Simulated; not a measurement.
# CoTe3Mo: a trial structure relaxed, part 2 of 2

Aim: relax a trial structure of CoTe3Mo and see where it ends.

DFT PBE, scalar-relativistic, plane waves, PAW. Earlier steps stand in the parts before.

### Step 4. Final relaxation

The end of the coarse run is made exact in the group found at a tolerance of 0.06 Å and reduced to its primitive cell.

The input, input.yaml:

```yaml
crystal:
  lattice:
    - [5.2915068048, 0.0, 0.0]
    - [0.0, 5.2915068048, 0.0]
    - [0.0, 0.0, 5.2915068048]
  atoms:
    - { symbol: Co, position: [0.5, 0.5, 0.5], spin: 2.55 }
    - { symbol: Te, position: [0.5, 0.0, 0.0] }
    - { symbol: Te, position: [0.0, 0.5, 0.0] }
    - { symbol: Te, position: [0.0, 0.0, 0.5] }
    - { symbol: Mo, position: [0.0, 0.0, 0.0], spin: -0.45 }
basis:
  ecutwfc: 420
kpoints:
  mp_grid: { grid: [8, 8, 8] }
hamiltonian:
  xc: pbe
scf:
  occupations: { method: gaussian, width: 0.1 }
output:
  forces: true
  stress: true
  eigenvalues: true
  populations: true
magnetization:
  spin_polarized: true
relax:
  adjacent_minimum: "off"
  f_tol: 0.01
  max_steps: 80
  cell: { stress_tol: 0.05 }
```

Started as:

```
dft run input.yaml --threads 1 --pin off --max-ram 2560MiB --backend cpu --events-out ev --progress --plain --runs-dir out
```

Log (excerpt; [...] marks lines left out):

```text
Warning: RAYON_NUM_THREADS=1 ignored (pool sized by the plan → 1); use --threads N
[...]
Pseudopotentials: kind: paw
Pseudopotential: Co, paw, valence charge 17, recommended cutoff 420 eV (normal), Co.paw
Pseudopotential: Te, paw, valence charge 16, recommended cutoff 420 eV (normal), Te.paw
Pseudopotential: Mo, paw, valence charge 14, recommended cutoff 420 eV (normal), Mo.paw
Functional definition: PBE
[...]
Crystal: 5 atoms, lattice volume = 148.162 Å³
Basis set: ecut = 420 eV, 2945 PW (Γ), exchange–correlation on 72×72×72 points (8 copies of the dense FFT grid, shifted against one another)
Bands: 50, of which v1, the nominal top of the filled ones, is band 40 counted from 1 (39 counted from 0)
Symmetry: 48 space group operations
Space group: Pm-3m (ITA 221), of the structure as read, at distance tolerance 5.3e-5 Å
[...]
        0.000000       0.019207       0.000000
        0.000000       0.000000       0.019207
  P = ⅓ Tr σ = 0.0192 GPa (0.192 kbar)
--- Band table (eV; the first three rows and the last of 70) ---
[...]
--- Relaxed structure (1 steps of the walk, 1 accepted, 1 SCFs on fresh bases) ---
  F+E_penalty+E_count = -31016.97298520 eV   max|allowed force component| = 3.783e-28 eV/Å   (the final SCF, on the basis selected at the relaxed cell)
  cell:  # Å, volume = 148.1624 Å³
    - [5.2915068048, 0.0, 0.0]
    - [0.0, 5.2915068048, 0.0]
    - [0.0, 0.0, 5.2915068048]
  atoms:
    - { symbol: Co, position: [0.5, 0.5, 0.5] }
    - { symbol: Te, position: [0.5, 0.0, 0.0] }
    - { symbol: Te, position: [0.0, 0.5, 0.0] }
    - { symbol: Te, position: [0.0, 0.0, 0.5] }
    - { symbol: Mo, position: [0.0, 0.0, 0.0] }
--- Löwdin populations: 5 sites ---
  site symbol       q [e]    m [muB]
     0     Co     16.6535     2.3627
     1     Te     15.9724     0.0232
     2     Te     15.9724     0.0232
     3     Te     15.9724     0.0232
     4     Mo     14.1366    -0.3647
  spilling = 0.003703 (of n_electrons = 79.000000)
```

It took 95 s on 1 thread of Arm Neoverse V1, shared host; peak memory 0.69 GiB.

Relaxation path:

```csv
step,E - E(step 1) (eV/cell),largest force component (eV/Å),pressure (GPa),volume (Å³)
1,0.0000,0.0000,0.02,148.16
2,0.0000,0.0000,0.02,148.16
```

Step 1 is the start. Step 2 repeats the geometry before it on a plane-wave basis chosen anew for that cell, so its energy need not be comparable with the rows above.

|  | before | after | change |
| --- | --- | --- | --- |
| a (Å) | 5.292 | 5.292 | 0.0 % |
| b (Å) | 5.292 | 5.292 | 0.0 % |
| c (Å) | 5.292 | 5.292 | 0.0 % |
| volume (Å³/atom) | 29.63 | 29.63 | 0.0 % |
| shortest distance (Å) | 2.646 | 2.646 | 0.0 % |
| space group (0.01 Å) | Pm-3m | Pm-3m | same |

Forces and stress were held to the start's 48 operations: a distortion of lower symmetry was not tested.

Site by site:

```
atom  moment in the atom's sphere (μB)  Löwdin electrons
 Co1                              2.32             16.65
 Te2                              0.02             15.97
 Te3                              0.02             15.97
 Te4                              0.02             15.97
 Mo5                             -0.30             14.14
```

The Löwdin counts miss 0.29 of the 79 electrons, which the atomic orbitals do not span, so they are no charges.

### Step 5. The same system, input altered

input.yaml: that of step 4 with these lines changed.

```diff
@@ -14,3 +14,3 @@
 kpoints:
-  mp_grid: { grid: [8, 8, 8] }
+  mp_grid: { grid: [8, 8, 8], kspacing: 0.3 }
 hamiltonian:
@@ -19,13 +19,8 @@
   occupations: { method: gaussian, width: 0.1 }
+  max_iter: 50
 output:
   forces: true
+  eigenvalues: true
   stress: true
-  eigenvalues: true
-  populations: true
 magnetization:
   spin_polarized: true
-relax:
-  adjacent_minimum: "off"
-  f_tol: 0.01
-  max_steps: 80
-  cell: { stress_tol: 0.05 }
```

Started as:

```
dft run input.yaml --threads 1 --pin off --max-ram 2560MiB --backend cpu --events-out ev --progress --plain --runs-dir out
```

Log:

```text
Error: invalid value for `kpoints.mp_grid.kspacing`: mutually exclusive with `grid` — set one or the other
```

Wall time 0.09 s (1 thread of Arm Neoverse V1, shared host); peak memory 0.077 GiB.

### Step 6. What went wrong

Nothing was computed: the input was turned down at the start. It says: «invalid value for `kpoints.mp_grid.kspacing`: mutually exclusive with `grid` — set one or the other»

Look at the input: kpoints.mp_grid.kspacing is 0.3. The mesh can't be built from what was typed.

Remedy: delete kpoints.mp_grid.kspacing.

### Step 7. What came out

What follows sums up all 2 parts. Changes of volume or cell count from the first structure of part 1.

| quantity | value |
| --- | --- |
| symmetry at the end (tolerance 0.05 Å) | space group Pm-3m (No. 221) |
| conventional cell | a = 5.292 Å, b = 5.292 Å, c = 5.292 Å, α = 90.00°, β = 90.00°, γ = 90.00° |
| volume | 29.63 Å³/atom |
| energy over the elements | +1.02 eV/atom |
| gap on the mesh | none (metal) |
| total moment | 2.05 μB/cell |

**Reading.** The space group Pm-3m (No. 221) is kept, and the volume per atom grows by 28.2 % from the first guess. The formation energy is positive, so the separate elements lie lower. No finished test with a distortion of lower symmetry is shown, so the end may be a saddle point. The runs treat Te without spin-orbit coupling. Other magnetic orders were not searched.
